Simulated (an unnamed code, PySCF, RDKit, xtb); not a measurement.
**Solving Si2H6SO2, step by step**

Only the formula Si2H6SO2 is given. Aim: find the structure of lowest free energy at 298.15 K, then its properties.

The funnel: GFN2-xTB relaxations, single points with a density functional, relaxations at PBE0-D3(BJ)/def2-SVP, harmonic vibrations, and a last energy at a higher level. All values are calculated.

7 further runs of the same task are left out: 7 set aside as unsound or not needed.

## Step 1: Possible bonding patterns

A program enumerates the bonding patterns with one Lewis structure each (two rings at most, one unusual centre or charged pair), with their diastereomers. O–O, O–halogen and N–halogen bonds and N–N–N chains are not drawn. That gives 71 candidates.

c009 O[Si@@H]1O[S@@H]1[SiH3]; c019 O[SiH](O)[SiH2]S; c031 O[SiH2]O[SH]=[SiH2]; c034 O[SiH2][S@@H]1O[SiH2]1; c080 O/[SiH]=[SH]\[SiH2]O; c098 O[SiH2][SiH2]SO; c122 [SiH3]O[S@@H]1O[SiH2]1; c157 O/[SiH]=[S@](\O)[SiH3]; c192 O[SiH2]SO[SiH3]; c197 O[SiH2][S@H](O)#[SiH]; c203 O/[SiH]=[S@](/O)[SiH3]; c210 O[Si@H]1[SiH2][S@@H]1O; c218 O=[S@H]([SiH3])=[SiH]O; c235 O[SiH2]/[SiH]=[SH]/O; c239 O[SiH2]/[SiH]=[SH]\O; c243 O[Si]#[S@H](O)[SiH3]; c245 O=[SH][SiH2][SiH2]O; c258 O[Si@H](S)O[SiH3]; c286 O=[S@]([SiH3])O[SiH3]; c302 O[Si@@H]1[SiH2][S@@H]1O; c304 OS1(O)[SiH2][SiH2]1; c324 O/[SiH]=[SH]/O[SiH3]; c353 O/[SiH]=[SH]\O[SiH3]; c354 O=[S@]([SiH3])[SiH2]O; c364 O/[SiH]=[SH]/[SiH2]O; c366 O[SH](O)[SiH]=[SiH2]; c379 O[S@H](#[SiH])O[SiH3]; c386 [SiH3][SH]1O[SiH2]O1; c402 O=[S@H](=[SiH2])[SiH2]O; c411 O[SH](O)#[Si][SiH3]; c417 [SiH3]OSO[SiH3]; c424 O=[S@](O)(=[SiH2])[SiH3]; c447 O=S(=O)([SiH3])[SiH3]; c467 O/[SH]=[Si](\O)[SiH3]; c475 O=[S@H](O)=[SiH][SiH3]; c482 O[Si@H]([SiH3])OS; c484 O/[SH]=[Si](/O)[SiH3]; c493 O=[SH][Si@H](O)[SiH3]; c497 O=[SH][SiH2]O[SiH3]; c580 O[S@]1([SiH3])O[SiH2]1; and 31 more.

Candidates are built by distance geometry, with a force field where one applies, in up to four conformers (letters a to d). 6 starts with atoms placed at random are added, to find patterns that the rules miss.

## Step 2: First filter: tight binding

All 122 starts are relaxed the same way. One of them, c927b (enumerated, embedded by distance geometry and MMFF94), in full:

start.xyz

```xyz
11
c927b
O     -0.986981    -2.412135    -1.555349
O      1.650014     1.352835    -0.612366
S      3.279078     1.775378    -0.384686
Si    -0.727066    -0.799000    -1.260865
Si     1.517169    -0.244988    -0.939864
H     -1.831775    -2.622853    -1.973637
H     -1.528232    -0.365904    -0.111646
H     -1.247196    -0.022345    -2.431785
H      2.298567    -0.683753    -2.086397
H      1.988841    -1.081866     0.285550
H      3.327265     1.722746     0.964270
```

Run with:

```console
$ xtb start.xyz --gfn 2 --opt
```

Output, shortened:

```text
* xtb version 6.7.1
[...]
          :  # basis functions                  44          :
[...]
          :  # electrons                        32          :
[...]
          :  Hamiltonian                  GFN2-xTB          :
[...]
          :  net charge                          0          :
          :  unpaired electrons                  0          :
[...]
   *** convergence criteria satisfied after 13 iterations ***
[...]
   *** GEOMETRY OPTIMIZATION CONVERGED AFTER 13 ITERATIONS ***
[...]
   *** convergence criteria satisfied after 3 iterations ***
[...]
         ::                     SUMMARY                     ::
         :::::::::::::::::::::::::::::::::::::::::::::::::::::
         :: total energy             -17.972862706336 Eh    ::
         :: gradient norm              0.000747129261 Eh/a0 ::
         :: HOMO-LUMO gap              3.127195874338 eV    ::
         ::.................................................::
         :: SCC energy               -18.069773564635 Eh    ::
         :: -> isotropic ES            0.069080140421 Eh    ::
         :: -> anisotropic ES         -0.006469148302 Eh    ::
         :: -> anisotropic XC         -0.004758615617 Eh    ::
         :: -> dispersion             -0.007617319903 Eh    ::
         :: repulsion energy           0.096910858299 Eh    ::
         :: add. restraining           0.000000000000 Eh    ::
         :: total charge               0.000000000000 e     ::
         :::::::::::::::::::::::::::::::::::::::::::::::::::::
[...]
        16        2.0000           -0.3646153              -9.9217 (HOMO)
        17                         -0.2496930              -6.7945 (LUMO)
[...]
          | TOTAL ENERGY              -17.972862706336 Eh   |
          | GRADIENT NORM               0.000747129261 Eh/α |
          | HOMO-LUMO GAP               3.127195874338 eV   |
           -------------------------------------------------
[...]
```

## Step 3: The minima found

122 of the 122 relaxations converged; 4 ended on a minimum already found. 118 distinct structures remain, the lowest 22 here:

| label | start | SMILES after | spin | energy (kcal/mol) | note |
| --- | --- | --- | --- | --- | --- |
| c711b | drawn | O[SiH2]O[SiH2]S | singlet | 0.0 |  |
| c711a | drawn | O[SiH2]O[SiH2]S | singlet | 0.5 |  |
| c864b | drawn | O[SiH2]O[SiH2]S | singlet | 0.7 | bonds changed |
| c864a | drawn | O[SiH2]O[SiH2]S | singlet | 1.4 | bonds changed |
| c258b | drawn | O[Si@H](S)O[SiH3] | singlet | 3.5 |  |
| c258a | drawn | O[Si@H](S)O[SiH3] | singlet | 3.7 |  |
| c622a | drawn | O=[SiH]O[SiH3].S | singlet | 16.2 | fell apart |
| c867a | drawn | O[SiH2]S[SiH2]O | singlet | 21.2 |  |
| c867b | drawn | O[SiH2]S[SiH2]O | singlet | 21.4 |  |
| c034a | drawn | [O][SiH2][SH][SiH2][OH] ‡ | singlet | 23.1 | bonds changed |
| c034b | drawn | [O][SiH2][SH][SiH2][OH] ‡ | singlet | 23.3 | bonds changed |
| c616a | drawn | O[SiH](O)S[SiH3] | singlet | 23.4 |  |
| c616b | drawn | O[SiH](O)S[SiH3] | singlet | 26.8 |  |
| c122a | drawn | [SiH3]O[SiH2]OS | singlet | 30.3 | bonds changed |
| c386a | drawn | [SiH3]O[SiH2]OS | singlet | 30.4 | bonds changed |
| c835a | drawn | [SiH3]O[SiH2]OS | singlet | 30.5 |  |
| c835b | drawn | [SiH3]O[SiH2]OS | singlet | 30.5 |  |
| c513 | random | O=[SiH]O.[SiH3]S | singlet | 34.8 | fell apart |
| c605a | drawn | O=[SiH]S.O[SiH3] | singlet | 36.0 | fell apart |
| c720a | drawn | O=[SiH]O.[SiH3]S | singlet | 36.6 | fell apart |
| c009a | drawn | O=[SiH]O.[SiH3]S | singlet | 37.0 | fell apart |
| c605b | drawn | O=[SiH]S.O[SiH3] | singlet | 41.4 | fell apart |

‡ marks the bonded skeleton alone, with all bonds drawn single: no Lewis structure was assigned that passes a check against the bond lengths.

## Step 4: Single points on the low minima

A choice of the minima (the low ones first, few conformers of a pattern, up to a cap) and the lowest that fell apart get a single point at r2SCAN-D4/def2-SVP on the tight-binding geometry, and one at HF/STO-3G for comparison. The lowest singlets are also tried as triplets at the same geometry (label ending in t). Within 25 kcal/mol but not screened, among others: c864b, c864a. The first, c711b:

input.yaml

```yaml
crystal:
  periodic: [false, false, false]
  atoms:
    - {symbol: O, position_ang: [-0.787279, -1.440998, -2.170374]}
    - {symbol: O, position_ang: [0.519278, 0.587296, -0.979659]}
    - {symbol: S, position_ang: [2.194305, -1.807349, -0.185549]}
    - {symbol: Si, position_ang: [-0.609409, 0.160233, -2.091171]}
    - {symbol: Si, position_ang: [1.600430, 0.237657, 0.145469]}
    - {symbol: H, position_ang: [-0.053228, -2.049150, -2.110561]}
    - {symbol: H, position_ang: [-1.879378, 0.648995, -1.589204]}
    - {symbol: H, position_ang: [-0.086143, 0.737221, -3.322169]}
    - {symbol: H, position_ang: [0.986170, 0.314785, 1.461403]}
    - {symbol: H, position_ang: [2.750853, 1.095826, -0.085805]}
    - {symbol: H, position_ang: [3.037256, -1.902535, 0.828923]}
basis:
  gaussian: {orbitals: def2-SVP}
output: {orbitals: {seedname: orbitals}}
hamiltonian: {xc: r2scan, dispersion: d4}
scf: {lower_state_search: "off"}
```

Run with:

```console
$ dft run input.yaml --threads 2 --pin off --max-ram 4350MiB --events-out events.jsonl --progress --plain --runs-dir runs
```

Output, shortened:

```text
Warning: RAYON_NUM_THREADS=2 ignored (pool sized by the plan → 2); use --threads N
Functional definition: r2SCAN
  name "r2SCAN"
[...]
1231 factors; their error is unknown
[...]
mean field -30770.49847934 eV, -1130.7949621228 hartree, gradient 3.1e-6 eV, S^2 0.000000; 0 other end points of the search recorded, 0 dependent functions left out
reference -30770.49849045 eV, -1130.7949625312 hartree; 33, 33 occupied and 79, 79 virtual orbitals, 1231 factors
Total energy: -30770.57028880 eV, -1130.7976010718 hartree
Checks for a lower state left out: stability, starts, cluster_reference, orbital_swaps, neighbouring_geometries, increment
```

Run time: 3.3 s. Hardware: 2 threads of Intel Xeon Platinum 8375C at 2.90GHz (Ice Lake), shared host; peak memory 0.15 GiB.

Relative energies in kcal/mol, each column from its lowest structure that stays in one piece:

```
 label                     SMILES     spin  GFN2-xTB  HF/STO-3G  r2SCAN-D4/def2-SVP
 c258a          O[Si@H](S)O[SiH3]  singlet       3.7        0.0                 0.0
 c711a            O[SiH2]O[SiH2]S  singlet       0.5        3.2                 0.6
 c258b          O[Si@H](S)O[SiH3]  singlet       3.5        1.5                 0.9
 c711b            O[SiH2]O[SiH2]S  singlet       0.0        4.4                 3.1
 c616a           O[SiH](O)S[SiH3]  singlet      23.4        1.9                 7.2
 c867b            O[SiH2]S[SiH2]O  singlet      21.4        9.7                13.5
 c867a            O[SiH2]S[SiH2]O  singlet      21.2       11.5                16.5
 c034a  [O][SiH2][SH][SiH2][OH] ‡  singlet      23.1       81.6                45.6
 c034b  [O][SiH2][SH][SiH2][OH] ‡  singlet      23.3       83.1                47.3
 c622a           O=[SiH]O[SiH3].S  singlet      16.2       87.4                53.8
c258at          O[Si@H](S)O[SiH3]  triplet         –          –               139.6
c711at            O[SiH2]O[SiH2]S  triplet         –          –               141.9
```

‡ marks the bonded skeleton alone, with all bonds drawn single: no Lewis structure was assigned that passes a check against the bond lengths.

Measured from c258a, GFN2-xTB misplaces c034b by 28 kcal/mol against r2SCAN-D4/def2-SVP, so minima dropped on its energies alone could hide the lowest isomer.

## Step 5: A second chance for lost patterns

Some ordinary bonding patterns rearranged or fell apart under GFN2-xTB. Their starts are relaxed at r2SCAN-D4/def2-SVP instead (label ending in r). The first, c009ar:

input.yaml

```yaml
crystal:
  periodic: [false, false, false]
  atoms:
    - {symbol: O, position_ang: [0.189091, 2.262593, -1.651325]}
    - {symbol: O, position_ang: [-0.739317, -0.165365, -1.239392]}
    - {symbol: S, position_ang: [-0.528190, -0.022768, 0.366961]}
    - {symbol: Si, position_ang: [0.606715, 0.724592, -1.155268]}
    - {symbol: Si, position_ang: [-2.077143, 1.199241, 1.083358]}
    - {symbol: H, position_ang: [-0.680155, 2.352030, -2.089506]}
    - {symbol: H, position_ang: [1.722731, 0.046778, -1.753353]}
    - {symbol: H, position_ang: [-0.437484, -1.319333, 0.833237]}
    - {symbol: H, position_ang: [-2.404216, 2.236263, 0.051339]}
    - {symbol: H, position_ang: [-3.276546, 0.385498, 1.405775]}
    - {symbol: H, position_ang: [-1.600190, 1.982956, 2.255133]}
basis:
  gaussian:
    orbitals: def2-SVP
hamiltonian:
  xc: {name: r2SCAN}
  dispersion: d4
scf:
  lower_state_search: off
relax:
  f_tol: 0.01
output:
  orbitals: {seedname: orbitals}
```

Run with:

```console
$ dft run input.yaml --threads 2 --pin off --max-ram 4350MiB --events-out events.jsonl --progress --plain --runs-dir runs
```

Output, shortened:

```text
Warning: RAYON_NUM_THREADS=2 ignored (pool sized by the plan → 2); use --threads N
[...]
[... 2 set-up lines as earlier in the session ...]
[...]
1231 factors; their error is unknown
[...]
mean field -30761.38819026 eV, -1130.4601651742 hartree, gradient 7.4e-6 eV, S^2 0.000000; 0 other end points of the search recorded, 0 dependent functions left out
[...]
reference -30761.38820172 eV, -1130.4601655955 hartree; 33, 33 occupied and 79, 79 virtual orbitals, 1231 factors
[...]
Atom 7 at    -1.222135    -1.145550     0.220910 Å, force    -0.000224    -0.002119    -0.001052 eV/Å
Atom 8 at    -2.672597     1.508592    -0.156091 Å, force    -0.000114     0.000184     0.001010 eV/Å
Atom 9 at    -2.939867     0.808201     2.163576 Å, force     0.001052     0.000341     0.000018 eV/Å
Atom 10 at    -1.231096     2.476256     1.612180 Å, force    -0.001415    -0.001177    -0.000293 eV/Å
Dipole moment:    -0.468613     0.387128     0.690031 e Å
Checks for a lower state left out: stability, starts, cluster_reference, orbital_swaps, neighbouring_geometries, increment
```

Run time: 89 s. Hardware: 2 threads of Intel Xeon Platinum 8375C at 2.90GHz (Ice Lake), shared host; peak memory 0.17 GiB.

Energies at r2SCAN-D4/def2-SVP after that relaxation, from the lowest structure of the screen (which was not relaxed at this level):

| label | SMILES | spin | energy (kcal/mol) |
| --- | --- | --- | --- |
| c009ar | [O][SiH]([OH])[SH][SiH3] ‡ | singlet | 49.4 |
| c080ar | [OH][SiH2][SH].[OH][SiH] ‡ | singlet | 61.5 |
| c157ar | [OH][SiH][S]([OH])[SiH3] ‡ | singlet | 108.3 |

‡ marks the bonded skeleton alone, with all bonds drawn single: no Lewis structure was assigned that passes a check against the bond lengths.

## Step 6: Relaxing the best candidates

6 candidates are relaxed at PBE0-D3(BJ)/def2-SVP (chosen among the lowest in one piece). The first, c258a:

input.yaml

```yaml
crystal:
  periodic: [false, false, false]
  atoms:
    - symbol: O
      position_ang: [-2.657801, 0.196389, 1.319526]
    - symbol: O
      position_ang: [-1.279211, -1.928567, 0.528147]
    - symbol: S
      position_ang: [0.223110, 0.674147, 0.226465]
    - symbol: Si
      position_ang: [-1.209802, -0.516360, 1.294395]
    - symbol: Si
      position_ang: [-0.584558, -3.230528, -0.162181]
    - symbol: H
      position_ang: [-3.227476, 0.220421, 0.553901]
    - symbol: H
      position_ang: [-0.851077, -0.666036, 2.684361]
    - symbol: H
      position_ang: [-0.100796, 1.819847, 0.806774]
    - symbol: H
      position_ang: [-0.359714, -4.180695, 0.923502]
    - symbol: H
      position_ang: [-1.596410, -3.663997, -1.119039]
    - symbol: H
      position_ang: [0.662795, -2.817048, -0.796438]
basis:
  gaussian: {orbitals: def2-SVP}
hamiltonian: {xc: pbe0, dispersion: d3bj}
scf: {lower_state_search: "off"}
relax: {f_tol: 0.003}
```

Run with:

```console
$ dft run input.yaml --threads 2 --pin off --max-ram 4350MiB --events-out events.jsonl --progress --plain --runs-dir runs
```

Output, shortened:

```text
Warning: RAYON_NUM_THREADS=2 ignored (pool sized by the plan → 2); use --threads N
[...]
Functional definition: PBE0
  name "PBE0"
[...]
1118 factors; integrals over basis functions are off by at most 5.2e-4 eV
[...]
mean field -30759.85851632 eV, -1130.4039506939 hartree, gradient 3.8e-6 eV, S^2 0.000000; 0 other end points of the search recorded, 0 dependent functions left out
[...]
Atom 7 at     0.084504     1.695731     1.041789 Å, force     0.000098    -0.001014    -0.000054 eV/Å
Atom 8 at     0.004330    -4.076675     0.908602 Å, force    -0.000942     0.000516    -0.000999 eV/Å
Atom 9 at    -1.571141    -4.027340    -0.949922 Å, force     0.000813     0.000273     0.001243 eV/Å
Atom 10 at     0.499760    -2.745024    -1.068541 Å, force    -0.000127    -0.000096     0.000473 eV/Å
Dipole moment:    -0.050237     0.073139    -0.087708 e Å
Checks for a lower state left out: stability, starts, cluster_reference, orbital_swaps, neighbouring_geometries, increment
```

It took 87 s on 2 threads of Intel Xeon Platinum 8375C at 2.90GHz (Ice Lake), shared host; peak memory 0.24 GiB.

Energy change by step (eV): 0.0000, -0.1587, -0.1754, -0.1905, -0.1948, -0.2017, -0.2018, -0.2022, -0.2024, -0.2025, -0.2025, -0.2026, -0.2027, -0.2028, -0.2029, -0.2030, -0.2030, -0.2030, -0.2031, -0.2031, -0.2031, -0.2031, -0.2031, -0.2031, -0.2031, -0.2032, -0.2032, -0.2032, -0.2032, -0.2032.

After the run. Bond lengths: O1–Si4 1.649 Å, O2–Si4 1.644 Å, S3–Si4 2.144 Å, O2–Si5 1.661 Å, O1–H6 0.963 Å, Si4–H7 1.480 Å, S3–H8 1.351 Å, Si5–H9 1.493 Å, Si5–H10 1.489 Å, Si5–H11 1.493 Å. Some angles: O1–Si4–O2 111.2°, O1–Si4–S3 112.3°, O2–Si4–S3 104.4°, Si4–O2–Si5 148.6°, O1–Si4–H7 104.8°, O2–Si4–H7 111.6°, S3–Si4–H7 112.8°, Si4–O1–H6 116.6°, Si4–S3–H8 94.0°, O2–Si5–H9 110.0°.

## Step 7: The relaxed candidates

```csv
label,spin,r2SCAN-D4/def2-SVP (kcal/mol),"PBE0-D3(BJ)/def2-SVP, relaxed (kcal/mol)",time,note
c711b,singlet,3.1,0.0,75 s,same minimum as c711a
c711a,singlet,0.6,0.0,40 s,
c258a,singlet,0.0,1.2,87 s,
c258b,singlet,0.9,1.3,72 s,
c616a,singlet,7.2,7.5,79 s,
c867b,singlet,13.5,12.0,2.4 min,
```

c711b: Bond lengths: O1–Si4 1.653 Å, O2–Si4 1.671 Å, O2–Si5 1.650 Å, S3–Si5 2.160 Å, O1–H6 0.967 Å, Si4–H7 1.481 Å, Si4–H8 1.492 Å, Si5–H9 1.485 Å, Si5–H10 1.488 Å, S3–H11 1.352 Å. Some angles: O1–Si4–O2 110.3°, Si4–O2–Si5 136.9°, O2–Si5–S3 111.0°, O1–Si4–H7 107.2°, O1–Si4–H8 112.0°, O2–Si4–H7 108.3°, O2–Si4–H8 107.2°, Si4–O1–H6 114.7°, O2–Si5–H9 108.5°, O2–Si5–H10 111.5°.

c711a: Bond lengths: O1–Si4 1.653 Å, O2–Si4 1.671 Å, O2–Si5 1.650 Å, S3–Si5 2.160 Å, O1–H6 0.967 Å, Si4–H7 1.492 Å, Si4–H8 1.481 Å, Si5–H9 1.488 Å, Si5–H10 1.485 Å, S3–H11 1.352 Å. Some angles: O1–Si4–O2 110.3°, Si4–O2–Si5 136.9°, O2–Si5–S3 111.0°, O1–Si4–H7 112.0°, O1–Si4–H8 107.2°, O2–Si4–H7 107.2°, O2–Si4–H8 108.3°, Si4–O1–H6 114.6°, O2–Si5–H9 111.5°, O2–Si5–H10 108.5°.

c258a: Bond lengths: O1–Si4 1.649 Å, O2–Si4 1.644 Å, S3–Si4 2.144 Å, O2–Si5 1.661 Å, O1–H6 0.963 Å, Si4–H7 1.480 Å, S3–H8 1.351 Å, Si5–H9 1.493 Å, Si5–H10 1.489 Å, Si5–H11 1.493 Å. Some angles: O1–Si4–O2 111.2°, O1–Si4–S3 112.3°, O2–Si4–S3 104.4°, Si4–O2–Si5 148.6°, O1–Si4–H7 104.8°, O2–Si4–H7 111.6°, S3–Si4–H7 112.8°, Si4–O1–H6 116.6°, Si4–S3–H8 94.0°, O2–Si5–H9 110.0°.

c258b: Bond lengths: O1–Si4 1.649 Å, O2–Si4 1.651 Å, S3–Si4 2.149 Å, O2–Si5 1.665 Å, O1–H6 0.962 Å, Si4–H7 1.475 Å, S3–H8 1.351 Å, Si5–H9 1.488 Å, Si5–H10 1.493 Å, Si5–H11 1.494 Å. Some angles: O1–Si4–O2 113.6°, O1–Si4–S3 106.8°, O2–Si4–S3 108.0°, Si4–O2–Si5 139.9°, O1–Si4–H7 106.4°, O2–Si4–H7 107.7°, S3–Si4–H7 114.6°, Si4–O1–H6 117.7°, Si4–S3–H8 94.3°, O2–Si5–H9 108.0°.

## Step 8: Harmonic analysis of the finalists

The lowest few in one piece go on as finalists (c867b drops out). Harmonic vibrations at PBE0-D3(BJ)/def2-SVP test each finalist and give the zero-point energy and the thermal terms. The first, c711a:

input.yaml

```yaml
basis:
  gaussian: {orbitals: def2-SVP}
crystal:
  periodic: [false, false, false]
  atoms:
    - {symbol: O, position_ang: [-0.138015, -1.296532, -1.188215]}
    - {symbol: O, position_ang: [1.404395, 0.101795, 0.576119]}
    - {symbol: S, position_ang: [-0.630795, 2.065904, -0.818302]}
    - {symbol: Si, position_ang: [1.350525, -1.195727, -0.475811]}
    - {symbol: Si, position_ang: [1.017124, 1.705294, 0.531458]}
    - {symbol: H, position_ang: [-0.443139, -0.477262, -1.600992]}
    - {symbol: H, position_ang: [2.437367, -0.996636, -1.478771]}
    - {symbol: H, position_ang: [1.546334, -2.437354, 0.307187]}
    - {symbol: H, position_ang: [2.126004, 2.518498, -0.037236]}
    - {symbol: H, position_ang: [0.656951, 2.141194, 1.904622]}
    - {symbol: H, position_ang: [-1.555510, 1.493153, -0.015137]}
hamiltonian: {xc: pbe0, dispersion: d3bj}
magnetization: {spin_polarized: false}
scf: {lower_state_search: off}
total_charge: 0
phonons: {}
```

Run with:

```console
$ dft run input.yaml --threads 2 --pin off --max-ram 4350MiB --events-out events.jsonl --progress --plain --runs-dir runs
```

Output, shortened:

```text
Warning: RAYON_NUM_THREADS=2 ignored (pool sized by the plan → 2); use --threads N
[... 2 set-up lines as earlier in the session ...]
[...]
1126 factors; integrals over basis functions are off by at most 3.8e-4 eV
[...]
mean field -30760.09895058 eV, -1130.4127864897 hartree, gradient 3.7e-6 eV, S^2 0.000000; 0 other end points of the search recorded, 0 dependent functions left out
[...]
Atom 10 at    -1.555510     1.493153    -0.015137 Å, force    -0.001802    -0.000759     0.000821 eV/Å
Dipole moment:    -0.012004     0.219754     0.099437 e Å
Vibrations: 55.50 73.91 106.08 194.41 253.54 346.49 458.79 500.82 521.46 624.83 680.04 735.77 753.81 794.72 866.41 878.65 933.43 938.16 980.95 986.62 1070.80 2239.16 2265.82 2280.04 2306.52 2710.93 3838.56 cm⁻¹, zero-point energy 1.760341 eV
Checks for a lower state left out: stability, starts, cluster_reference, orbital_swaps, neighbouring_geometries, increment
```

Wall time 2.4 min (2 threads of Intel Xeon Platinum 8375C at 2.90GHz (Ice Lake), shared host); peak memory 0.25 GiB.

## Step 9: Thermal terms of the finalists

At 298.15 K and 1 atm, ideal gas, rigid rotor and harmonic oscillator:

```csv
label,SMILES,spin,point group,lowest mode (cm⁻¹),zero-point (kcal/mol),G − E (kcal/mol)
c711a,O[SiH2]O[SiH2]S,singlet,C1,56,40.6,19.0
c258a,O[Si@H](S)O[SiH3],singlet,C1,24,39.8,16.7
c258b,O[Si@H](S)O[SiH3],singlet,C1,41,39.9,17.8
c616a,O[SiH](O)S[SiH3],singlet,C1,27,41.2,19.5
```

Chiral structures get −RT ln 2 for their mirror image.

## Step 10: The final energy

Each finalist gets a single point at CCSD(T)/def2-SVP + MP2/def2-TZVPP - MP2/def2-SVP.

c711a, CCSD(T)/def2-SVP:

input.yaml, as its differences from that of step 8:

```diff
@@ -1,3 +1,4 @@
 basis:
-  gaussian: {orbitals: def2-SVP}
+  gaussian:
+    orbitals: def2-SVP
 crystal:
@@ -16,6 +17,4 @@
     - {symbol: H, position_ang: [-1.555510, 1.493153, -0.015137]}
-hamiltonian: {xc: pbe0, dispersion: d3bj}
-magnetization: {spin_polarized: false}
-scf: {lower_state_search: off}
-total_charge: 0
-phonons: {}
+correlation:
+  method: ccsd_t
+  frozen_orbitals: {S: 5, O: 1, Si: 5, H: 0}
```

Run with:

```console
$ dft run input.yaml --threads 2 --pin off --max-ram 4350MiB --events-out events.jsonl --progress --plain --runs-dir runs
```

Output, shortened:

```text
Warning: RAYON_NUM_THREADS=2 ignored (pool sized by the plan → 2); use --threads N
Functional definition: HF
  name "HF"
[...]
1055 factors; integrals over basis functions are off by at most 1.1e-3 eV
[...]
mean field -30704.11509767 eV, -1128.3554178428 hartree, gradient 1.2e-6 eV, S^2 0.000000; 0 other end points of the search recorded, 0 dependent functions left out
17 core orbitals not correlated: weight in the atoms' cores, before any rotation towards them, 1.000 or more for the frozen orbitals, at most 0.000 for the correlated occupied ones
reference -30704.11509767 eV, -1128.3554178428 hartree; 16, 16 occupied and 79, 79 virtual orbitals, 1055 factors
second order -18.92196727 eV of doubles, -0.00000000 eV of singles
cycle   1  -19.72917343 eV  change   -8.1e-1 eV  update   1.0e-1
[...]
cycle   8  -20.38170607 eV  change    3.1e-5 eV  update   3.7e-5
perturbative correction -0.47887434 eV, -0.0175983076 hartree
Total energy: -30724.97567809 eV, -1129.1220300334 hartree
```

It took 13 s on 2 threads of Intel Xeon Platinum 8375C at 2.90GHz (Ice Lake), shared host; peak memory 0.5 GiB.

[end of part 1 of 2]
